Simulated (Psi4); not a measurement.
# UHF/STO-3G run of SiCl2F (SMILES F[Si](Cl)Cl)

What is the vertical doublet–quartet gap of SiCl2F at UHF/STO-3G? 

The results are computed with Psi4 1.11.

1 further run of the same task is left out (set aside as unsound or not needed).

## Step 1: The structure to begin with

SiCl2F has 4 atoms, charge 0, and is taken as a doublet. As SMILES, `F[Si](Cl)Cl`. Geometry: relaxed at GFN2-xTB.

Bond lengths: F1–Si2 1.619 Å, Si2–Cl3 2.009 Å, Si2–Cl4 2.009 Å. Angles: F1–Si2–Cl3 104.6°, F1–Si2–Cl4 104.6°, Cl3–Si2–Cl4 115.3°.

## Step 2: A single-point energy at UHF/STO-3G

Input file cl2fsi.xyz:

```xyz
4
Cl2FSi
F      1.188320    -0.376450     0.907180
Si     0.062910    -0.422220    -0.255610
Cl    -1.686390    -0.399210     0.731740
Cl     0.435160     1.197870    -1.383320
```

Input file run_ase.py:

```python
import numpy as np
from ase.calculators.psi4 import Psi4
from ase.io import read

atoms = read('cl2fsi.xyz')
calc = Psi4(atoms=atoms, method='hf', basis='STO-3G', memory='1600MB', num_threads=1, charge=0, multiplicity=2, label='calc', reference='uhf')
calc.psi4.set_options({'puream': True, 'e_convergence': 1e-09, 'd_convergence': 1e-08, 'scf_type': 'pk', 'maxiter': 200})
atoms.calc = calc

print(f'energy: {atoms.get_potential_energy():.6f} eV')
```

Command:

```
$ python run_ase.py
```

calc.dat:

```text
[...]
  Running in c1 symmetry.
[...]
  Nuclear repulsion =  267.856066824226446
[...]
  Multiplicity = 2
[...]
  Nalpha       = 29
  Nbeta        = 28
[...]
    Number of basis functions: 32
[...]
   @UHF iter   1: -1292.77827341438569   -1.22469e+00   9.85097e-03 ADIIS/DIIS
[...]
   @UHF iter  13: -1292.88503493987400   -1.13687e-12   4.17268e-09 DIIS
[...]
   @S^2 Observed:                7.541740192E-01
[...]
    Orbital Energies [Eh]
    ---------------------
    Alpha Occupied:
       1A   -103.678126     2A   -103.678121     3A    -68.135316
       4A    -25.913785     5A    -10.370115     6A    -10.369985
       7A     -7.815405     8A     -7.815307     9A     -7.808232
      10A     -7.808113    11A     -7.807662    12A     -7.807650
      13A     -6.119643    14A     -4.148916    15A     -4.139029
      16A     -4.137509    17A     -1.506610    18A     -1.069054
      19A     -1.033238    20A     -0.678522    21A     -0.550474
      22A     -0.548135    23A     -0.532099    24A     -0.462250
      25A     -0.452460    26A     -0.422876    27A     -0.420242
      28A     -0.411751    29A     -0.305273
    Alpha Virtual:
[...]
  @UHF Final Energy: -1292.88503493987400
   => Energetics <=
    Nuclear Repulsion Energy =            267.8560668242264455
    One-Electron Energy =               -2330.2169070168592953
    Two-Electron Energy =                 769.4758052527591872
    Total Energy =                      -1292.8850349398740036
  UHF NO Occupations:
  HONO-2 :   27  A 1.9993964
  HONO-1 :   28  A 1.9987980
[...]
 Multipole Moments:
 ------------------------------------------------------------------------------------
     Multipole            Electronic (a.u.)      Nuclear  (a.u.)        Total (a.u.)
 ------------------------------------------------------------------------------------
 L = 1.  Multiply by 2.5417464519 to convert [e a0] to [Debye]
 Dipole X            :          0.8150298           -0.4313620            0.3836678
 Dipole Y            :         -0.7318471           -0.1741679           -0.9060150
 Dipole Z            :          0.2648259           -0.5639046           -0.2990787
 Magnitude           :                                                    1.0283541
[...]
```

On the terminal:

```text
energy: -35181.193771 eV
```

Wall time 2.1 s (1 thread of Intel Xeon Platinum 8259CL at 2.50GHz (Skylake/Cascade Lake), shared host); peak memory 0.19 GiB.

## Step 3: The quartet: energy and forces at UHF/STO-3G

cl2fsi.xyz is that of step 2.

Input file job.py:

```python
import psi4

psi4.set_memory('1600 MB')
psi4.set_num_threads(1)
psi4.core.set_output_file('run.log', False)

with open('cl2fsi.xyz') as f:
    atoms = ''.join(f.readlines()[2:])
mol = psi4.geometry('0 4\n' + atoms + 'symmetry c1\nno_reorient\nno_com')

psi4.set_options({
    'reference': 'uhf',
    'puream': True,
    'e_convergence': 1e-09,
    'd_convergence': 1e-08,
    'scf_type': 'pk',
    'maxiter': 200,
})

result, w = psi4.gradient('hf/STO-3G', return_wfn=True)
psi4.oeprop(w, 'LOWDIN_CHARGES', 'QUADRUPOLE', 'MULLIKEN_CHARGES')
print('gradient / Eh bohr^-1')
print(result.np.round(6))
print(f'energy = {w.energy():.10f} Eh')
```

Command:

```
$ python job.py
```

run.log:

```text
[...]
  Running in c1 symmetry.
[...]
  Nuclear repulsion =  267.856066824226446
[...]
  Multiplicity = 4
[...]
  Nalpha       = 30
  Nbeta        = 27
[...]
    Number of basis functions: 32
[...]
   @UHF iter   1: -1292.44180704856603   -8.88229e-01   6.17753e-03 ADIIS/DIIS
[...]
   @UHF iter  26: -1292.49831392156921   -5.22959e-12   7.31097e-09 DIIS
[...]
   @S^2 Observed:                3.753197218E+00
[...]
  @UHF Final Energy: -1292.49831392156921
   => Energetics <=
    Nuclear Repulsion Energy =            267.8560668242264455
    One-Electron Energy =               -2331.4443420515744947
    Two-Electron Energy =                 771.0899613057792976
    Total Energy =                      -1292.4983139215689789
  UHF NO Occupations:
  HONO-2 :   28  A 1.0000000
  HONO-1 :   29  A 1.0000000
[...]
  -Total Gradient:
     Atom            X                  Y                   Z
    ------   -----------------  -----------------  -----------------
       1       -0.011520941875     0.004745848404    -0.007996630017
       2       -0.083908303836     0.100709845943    -0.008209473006
       3        0.157509501180     0.029961020616    -0.101386208503
       4       -0.062080255476    -0.135416714959     0.117592311510
[...]
 Multipole Moments:
 ------------------------------------------------------------------------------------
     Multipole            Electronic (a.u.)      Nuclear  (a.u.)        Total (a.u.)
 ------------------------------------------------------------------------------------
 L = 1.  Multiply by 2.5417464519 to convert [e a0] to [Debye]
 Dipole X            :         18.3683691          -18.3214428            0.0469263
 Dipole Y            :         -8.7188690            8.0844184           -0.6344506
 Dipole Z            :         11.8325014          -12.2657965           -0.4332951
 Magnitude           :                                                    0.7697235
 L = 2.  Multiply by 1.3450342976 to convert [e a0^2] to [Debye ang]
 Quadrupole XX       :       -259.6395175          229.7267074          -29.9128101
 Quadrupole XY       :        -56.7226128           56.8097742            0.0871615
[...]
  Mulliken Charges: (a.u.)
   Center  Symbol    Alpha    Beta     Spin     Total
       1     F     4.69188  4.61350  0.07838 -0.30538
       2    SI     7.46615  5.92696  1.53918  0.60689
       3    CL     8.92099  8.22990  0.69108 -0.15089
       4    CL     8.92099  8.22963  0.69136 -0.15062
   Total alpha = 30.00000, Total beta = 27.00000, Total charge =  0.00000
  Lowdin Charges: (a.u.)
   Center  Symbol    Alpha    Beta     Spin     Total
       1     F     4.66693  4.58810  0.07883 -0.25502
       2    SI     7.55420  6.04682  1.50738  0.39898
[...]
```

The script printed:

```text
gradient / Eh bohr^-1
[[-0.011521  0.004746 -0.007997]
 [-0.083908  0.10071  -0.008209]
 [ 0.15751   0.029961 -0.101386]
 [-0.06208  -0.135417  0.117592]]
energy = -1292.4983139216 Eh
```

It took 2.2 s on 1 thread of Intel Xeon Platinum 8259CL at 2.50GHz (Skylake/Cascade Lake), shared host; peak memory 0.18 GiB.

## Step 4: Summary of results

Level: UHF/STO-3G.

| quantity | value |
| --- | --- |
| doublet: total energy | -1292.88503 Eh |
| doublet: dipole moment | 2.61 D |
| doublet: HOMO energy (highest over α and β) | -8.31 eV |
| doublet: LUMO energy (lowest over α and β) | 3.05 eV |
| doublet: ⟨S²⟩ | 0.754 |
| quartet: total energy | -1292.49831 Eh |
| quartet: dipole moment | 1.96 D |
| quartet: HOMO energy (highest over α and β) | -0.69 eV |
| quartet: ⟨S²⟩ | 3.753 |
| quartet: largest force on an atom | 9.759 eV/Å |
| vertical energy of the quartet above the doublet | 10.523 eV |

At this shape the quartet lies 10.52 eV (243 kcal/mol) above the doublet. In a minimal basis such a difference can be off by several eV, whatever the method.
